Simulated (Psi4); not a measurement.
**C6H10O2 (SMILES CC(=O)C(C)C(C)=O): wB97M-V/def2-TZVP (density fitting)**

What is the vertical ionisation energy of C6H10O2 at wB97M-V/def2-TZVP (density fitting)? 

The results are computed with Psi4 1.11.

## 1. The molecule

The species is C6H10O2 (18 atoms), meant as a singlet with charge 0. SMILES: `CC(=O)C(C)C(C)=O`. The coordinates come from a PBE0-D4/def2-TZVP relaxation. This is one conformer, not always the lowest.

Some bond lengths: C1–C2 1.500 Å, C2–O3 1.206 Å, C2–C4 1.531 Å, C4–C5 1.518 Å, C4–C6 1.531 Å, C6–C7 1.498 Å, C6–O8 1.205 Å, C1–H9 1.093 Å, C1–H10 1.088 Å, C1–H11 1.093 Å, C4–H12 1.093 Å, C5–H13 1.092 Å, C5–H14 1.092 Å, C5–H15 1.090 Å, C7–H16 1.088 Å, C7–H17 1.093 Å. Some angles: C1–C2–O3 122.5°, C1–C2–C4 117.2°, O3–C2–C4 120.2°, C2–C4–C5 114.5°, C2–C4–C6 105.2°, C5–C4–C6 111.7°, C4–C6–C7 115.8°, C4–C6–O8 121.0°, C7–C6–O8 123.2°, C2–C1–H9 110.2°.

## 2. The energy at wB97M-V/def2-TZVP (density fitting)

The input, c6h10o2.xyz:

```xyz
18
C6H10O2
C     -2.064270    -0.548380     0.405820
C     -0.660470    -0.569390     0.933390
O     -0.283020    -1.383580     1.738680
C      0.316680     0.461920     0.363990
C     -0.301010     1.815310     0.062890
C      0.897850    -0.188120    -0.894740
C      2.063670    -1.103420    -0.677690
O      0.414150     0.017210    -1.979130
H     -2.057240    -0.510230    -0.686790
H     -2.599020    -1.428940     0.755840
H     -2.580110     0.351950     0.750390
H      1.115010     0.538790     1.105930
H      0.473010     2.519890    -0.246760
H     -0.797050     2.226010     0.944540
H     -1.021600     1.745290    -0.751330
H      2.276980    -1.669410    -1.582530
H      1.867290    -1.770710     0.165460
H      2.939140    -0.504170    -0.407970
```

The input, job.py:

```python
import psi4

psi4.set_memory('2200 MB')
psi4.set_num_threads(1)
psi4.core.set_output_file('psi4.out', False)

with open('c6h10o2.xyz') as f:
    atoms = ''.join(f.readlines()[2:])
mol = psi4.geometry('0 1\n' + atoms + 'symmetry c1')

psi4.set_options({
    'reference': 'rks',
    'puream': True,
    'e_convergence': 1e-09,
    'd_convergence': 1e-08,
    'scf_type': 'df',
    'dft_radial_points': 99,
    'dft_spherical_points': 590,
})

E = psi4.energy('wb97m-v/def2-TZVP', molecule=mol)
print('E =', round(E, 9))
```

On the command line:

```bash
$ python job.py
```

psi4.out (excerpt; [...] marks lines left out):

```text
[...]
  Running in c1 symmetry.
[...]
  Nuclear repulsion =  383.779186210406749
[...]
  Multiplicity = 1
[...]
  Nalpha       = 31
  Nbeta        = 31
[...]
    Number of basis functions: 308
[...]
   @DF-RKS iter   1:  -384.69062171705320   -4.01620e-01   3.11713e-03 ADIIS/DIIS
[...]
   @DF-RKS iter  14:  -385.10102694213685   -5.09317e-11   4.04256e-09 DIIS
[...]
    Orbital Energies [Eh]
    ---------------------
    Doubly Occupied:
       1A    -19.334116     2A    -19.332851     3A    -10.446919
       4A    -10.446513     5A    -10.367899     6A    -10.349794
       7A    -10.348917     8A    -10.347328     9A     -1.192260
      10A     -1.185934    11A     -0.944577    12A     -0.881802
      13A     -0.860586    14A     -0.785543    15A     -0.684398
      16A     -0.638637    17A     -0.608115    18A     -0.597331
      19A     -0.578841    20A     -0.553330    21A     -0.550281
      22A     -0.540713    23A     -0.522205    24A     -0.506588
      25A     -0.492563    26A     -0.482470    27A     -0.475250
      28A     -0.465773    29A     -0.460452    30A     -0.372433
      31A     -0.354126
[...]
  @DF-RKS Final Energy:  -385.10102694213685
   => Energetics <=
    Nuclear Repulsion Energy =            383.7791862104067491
    One-Electron Energy =               -1282.8649344675332031
    Two-Electron Energy =                 551.4327686938011084
    DFT Exchange-Correlation Energy =     -37.6859908221197841
    Empirical Dispersion Energy =           0.0000000000000000
    VV10 Nonlocal Energy =                  0.2379434433081950
    Total Energy =                       -385.1010269421368548
[...]
 Multipole Moments:
 ------------------------------------------------------------------------------------
     Multipole            Electronic (a.u.)      Nuclear  (a.u.)        Total (a.u.)
 ------------------------------------------------------------------------------------
 L = 1.  Multiply by 2.5417464519 to convert [e a0] to [Debye]
 Dipole X            :          0.8211518           -0.7489487            0.0722031
 Dipole Y            :         -2.6533902            3.2023492            0.5489590
 Dipole Z            :          0.0247136            0.1640394            0.1887530
 Magnitude           :                                                    0.5849761
[...]
```

The script printed:

```text
E = -385.101026942
```

Run time: 13 min. Hardware: 1 thread of Intel Xeon 6975P-C (Granite Rapids), shared host; peak memory 1.9 GiB.

## 3. The doublet cation at the same level

The input, job.dat:

```
memory 2200 MB

molecule {
  1 2
  C     -2.064270    -0.548380     0.405820
  C     -0.660470    -0.569390     0.933390
  O     -0.283020    -1.383580     1.738680
  C      0.316680     0.461920     0.363990
  C     -0.301010     1.815310     0.062890
  C      0.897850    -0.188120    -0.894740
  C      2.063670    -1.103420    -0.677690
  O      0.414150     0.017210    -1.979130
  H     -2.057240    -0.510230    -0.686790
  H     -2.599020    -1.428940     0.755840
  H     -2.580110     0.351950     0.750390
  H      1.115010     0.538790     1.105930
  H      0.473010     2.519890    -0.246760
  H     -0.797050     2.226010     0.944540
  H     -1.021600     1.745290    -0.751330
  H      2.276980    -1.669410    -1.582530
  H      1.867290    -1.770710     0.165460
  H      2.939140    -0.504170    -0.407970
  symmetry c1
}

set basis def2-TZVP
set reference uks
set puream true
set e_convergence 1e-09
set d_convergence 1e-08
set scf_type df
set dft_radial_points 99
set dft_spherical_points 590
set maxiter 100

E, wfn = energy("wb97m-v", return_wfn=True)
```

On the command line:

```bash
$ psi4 -n 1 job.dat job.out
```

job.out (excerpt; [...] marks lines left out):

```text
[...]
  Running in c1 symmetry.
[...]
  Nuclear repulsion =  383.779186210406749
[...]
  Multiplicity = 2
[...]
  Nalpha       = 31
  Nbeta        = 30
[...]
    Number of basis functions: 308
[...]
   @DF-UKS iter   1:  -384.46292489435496   -1.73923e-01   2.58621e-03 DIIS/ADIIS
[...]
   @DF-UKS iter  26:  -384.75057841876389   -1.72633e-10   3.06097e-09 DIIS
[...]
   @S^2 Observed:                7.691352798E-01
[...]
    Orbital Energies [Eh]
    ---------------------
    Alpha Occupied:
       1A    -19.634416     2A    -19.565657     3A    -10.693831
       4A    -10.657362     5A    -10.602756     6A    -10.557180
       7A    -10.528661     8A    -10.526295     9A     -1.467009
      10A     -1.409168    11A     -1.164335    12A     -1.084161
      13A     -1.054589    14A     -0.982264    15A     -0.905927
      16A     -0.859406    17A     -0.830442    18A     -0.810665
      19A     -0.805244    20A     -0.777949    21A     -0.753405
      22A     -0.738900    23A     -0.711677    24A     -0.703198
      25A     -0.698279    26A     -0.689588    27A     -0.669650
      28A     -0.661528    29A     -0.658231    30A     -0.624665
      31A     -0.582604
[...]
  @DF-UKS Final Energy:  -384.75057841876389
   => Energetics <=
    Nuclear Repulsion Energy =            383.7791862104067491
    One-Electron Energy =               -1269.7732080484024664
    Two-Electron Energy =                 538.4942558043849203
    DFT Exchange-Correlation Energy =     -37.4865061853470820
    Empirical Dispersion Energy =           0.0000000000000000
    VV10 Nonlocal Energy =                  0.2356938001938932
    Total Energy =                       -384.7505784187639506
  UHF NO Occupations:
  HONO-2 :   29  A 1.9992449
  HONO-1 :   30  A 1.9920452
[...]
 Multipole Moments:
 ------------------------------------------------------------------------------------
     Multipole            Electronic (a.u.)      Nuclear  (a.u.)        Total (a.u.)
 ------------------------------------------------------------------------------------
 L = 1.  Multiply by 2.5417464519 to convert [e a0] to [Debye]
 Dipole X            :          0.5368141           -0.7489487           -0.2121346
 Dipole Y            :         -2.9184207            3.2023492            0.2839285
 Dipole Z            :          0.4711004            0.1640394            0.6351399
 Magnitude           :                                                    0.7273370
[...]
```

Run time: 29 min. Hardware: 1 thread of Intel Xeon 6975P-C (Granite Rapids), shared host; peak memory 1.9 GiB.

## 4. Outcome

Level: wB97M-V/def2-TZVP (density fitting).

```
                                          quantity          value
                     singlet C6H10O2: total energy  -385.10103 Eh
                    singlet C6H10O2: dipole moment         1.49 D
                      singlet C6H10O2: HOMO energy       -9.64 eV
                      singlet C6H10O2: LUMO energy        0.97 eV
                    singlet C6H10O2: HOMO–LUMO gap       10.60 eV
                      doublet cation: total energy  -384.75058 Eh
doublet cation: HOMO energy (highest over α and β)      -14.73 eV
 doublet cation: LUMO energy (lowest over α and β)       -9.42 eV
                              doublet cation: ⟨S²⟩          0.769
vertical ionisation energy (to the doublet cation)       9.536 eV
```

**Reading.** Removing an electron at fixed nuclei costs 9.54 eV (220 kcal/mol). The negative HOMO energy of the first species, 9.64 eV, lies 0.10 eV above that difference.
